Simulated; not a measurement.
# Al3Si3N: one candidate of a structure search

Aim: relax a trial structure of Al3Si3N and see where it ends.

Program: an electronic-structure code. Level of theory: DFT PBE, scalar-relativistic, plane waves, PAW. These are calculated values, not measurements.

## 1. The system as given

The structure is tetragonal, space group P4/mmm (No. 123). Conventional cell: a = 3.461 Å, b = 3.461 Å, c = 8.009 Å, α = 90.00°, β = 90.00°, γ = 90.00°. Al (site symmetry 4mm) is surrounded by 5 Si at 2.22 to 2.49 Å. Around Al (site symmetry 4/mmm) lie 6 Si at 2.45 to 2.69 Å. Si (site symmetry 4mm) has 1 N at 1.32 Å as nearest neighbours. Si (site symmetry 4/mmm) has 6 Al at 2.22 to 2.45 Å as nearest neighbours. N (site symmetry 4/mmm) is surrounded by 2 Si at 1.32 Å.

Coordinates:

```
CELL_PARAMETERS angstrom
3.46084 0.00000 0.00000
0.00000 3.46084 0.00000
0.00000 0.00000 8.00867
ATOMIC_POSITIONS crystal
Al 0.50000 0.50000 0.27780
Al 0.50000 0.50000 0.72220
Al 0.00000 0.00000 0.00000
Si 0.00000 0.00000 0.33540
Si 0.00000 0.00000 0.66460
Si 0.50000 0.50000 0.00000
N 0.00000 0.00000 0.50000
```

The cell is invented: species swapped into a database cell of Ca3BN3 (P4/mmm, No. 123), with Al on the Ca sites, N on the B sites and Si on the N sites. The dimensions are guesses.

## 2. Probe: one point on a coarse mesh

File input.yaml:

```yaml
crystal:
  lattice:
    - [3.46084252, 0.0, 0.0]
    - [0.0, 3.46084252, 0.0]
    - [0.0, 0.0, 8.00867075]
  atoms:
    - { symbol: Al, position: [0.5, 0.5, 0.27779999] }
    - { symbol: Al, position: [0.5, 0.5, 0.72220001] }
    - { symbol: Al, position: [0.0, 0.0, 0.0] }
    - { symbol: Si, position: [0.0, 0.0, 0.33539999] }
    - { symbol: Si, position: [0.0, 0.0, 0.66460001] }
    - { symbol: Si, position: [0.5, 0.5, 0.0] }
    - { symbol: "N", position: [0.0, 0.0, 0.5] }
basis:
  ecutwfc: 420
kpoints:
  mp_grid: { grid: [6, 6, 2] }
hamiltonian:
  xc: pbe
scf:
  occupations: { method: gaussian, width: 0.1 }
  lower_state_search: "off"
output:
  forces: true
  stress: true
  eigenvalues: true
```

The run is started by

```sh
dft run input.yaml --threads 1 --pin off --max-ram 2048MiB --backend cpu --events-out ev --progress --plain --runs-dir out
```

Output, cut to the lines that bear on the results:

```text
[...]
SCF converged after 8 iterations
Free energy (F): -3892.535794 eV
[...]
E sigma→0 (E₀):  -3892.529295 eV
Entropy (-TS):   -0.012998 eV (-1.857 meV/atom)
Fermi energy:    9.119922 eV
[...]
--- Forces (eV/Å), atoms counted from 1 ---
  atom   1  Al     0.00000000     0.00000000     0.60923655
  atom   2  Al    -0.00000000     0.00000000    -0.60923655
  atom   3  Al    -0.00000000     0.00000000     0.00000000
  atom   4  Si     0.00000000     0.00000000   -28.30247062
  atom   5  Si     0.00000000     0.00000000    28.30247062
  atom   6  Si     0.00000000    -0.00000000     0.00000000
  atom   7  N     -0.00000000    -0.00000000     0.00000000
[...]
--- Stress (GPa, compression-positive) ---
       20.702150       0.000000       0.000000
        0.000000      20.702150       0.000000
        0.000000       0.000000     159.022503
  P = ⅓ Tr σ = 66.8089 GPa (668.089 kbar)
--- Band table (eV; the first three rows and the last of 20) ---
  k-point 0: bands = ["-9.2042", "-2.8934", "-2.5301", "1.7147", "1.7972", "3.6146", "3.6146", "7.1553", "7.9995", "7.9995", "8.1358", "9.1311", "9.1311", "10.1507", "10.5157", "10.6347", "12.1961", "12.1961", "12.4423", "13.0071"]
[...]
```

Run time: 3 s. Hardware: 1 thread of Arm Neoverse V1, shared host; peak memory 0.33 GiB.

The probe gives pressure 66.8 GPa, largest force 28.30 eV/Å, gap on this mesh none (metal). A cheap, loose relaxation comes first.

## 3. Spin check on a coarse mesh

input.yaml, as its differences from that of step 2:

```diff
@@ -12,3 +12,3 @@
     - { symbol: Si, position: [0.5, 0.5, 0.0] }
-    - { symbol: "N", position: [0.0, 0.0, 0.5] }
+    - { symbol: "N", position: [0.0, 0.0, 0.5], spin: 1.0 }
 basis:
@@ -26 +26,4 @@
   eigenvalues: true
+  populations: true
+magnetization:
+  spin_polarized: true
```

The run is started by

```sh
dft run input.yaml --threads 1 --pin off --max-ram 2048MiB --backend cpu --events-out ev --progress --plain --runs-dir out
```

Output, cut to the lines that bear on the results:

```text
[...]
SCF converged after 16 iterations
Magnetization: 0.0000 μB (13.0000 up, 13.0000 down)
Absolute magnetization: 0.0000 μB (∫|ρ↑−ρ↓|, with the PAW one-centre terms)
Spin contamination: 0.0000 ħ² per cell (⟨S²⟩ above its minimum at these occupations)
[...]
Free energy (F): -3892.535794 eV
[...]
E sigma→0 (E₀):  -3892.529295 eV
Entropy (-TS):   -0.012998 eV (-1.857 meV/atom)
Fermi energy:    9.119926 eV
[...]
--- Löwdin populations: 7 sites ---
  site symbol       q [e]    m [muB]
     0     Al      2.8550     0.0000
     1     Al      2.8550     0.0000
     2     Al      2.6389     0.0000
     3     Si      3.4346    -0.0000
     4     Si      3.4346    -0.0000
     5     Si      4.3248    -0.0000
     6      N      6.0738     0.0000
  spilling = 0.014743 (of n_electrons = 26.000000)
```

It took 11 s on 1 thread of Arm Neoverse V1, shared host; peak memory 0.37 GiB.

By site:

```
atom  Löwdin electrons
 Al1              2.85
 Al2              2.85
 Al3              2.64
 Si4              3.43
 Si5              3.43
 Si6              4.32
  N7              6.07
```

The Löwdin counts miss 0.38 of the 26 electrons, which the atomic orbitals do not span, so they are no charges.

The same cell is solved with trial moments on N. The largest site moment that stays is 0.00 μB and the cell's total 0.00 μB. The workflow keeps spin only above 0.25 μB on a site, so the next run goes without spin.

(Continued in part 2 of 3.)
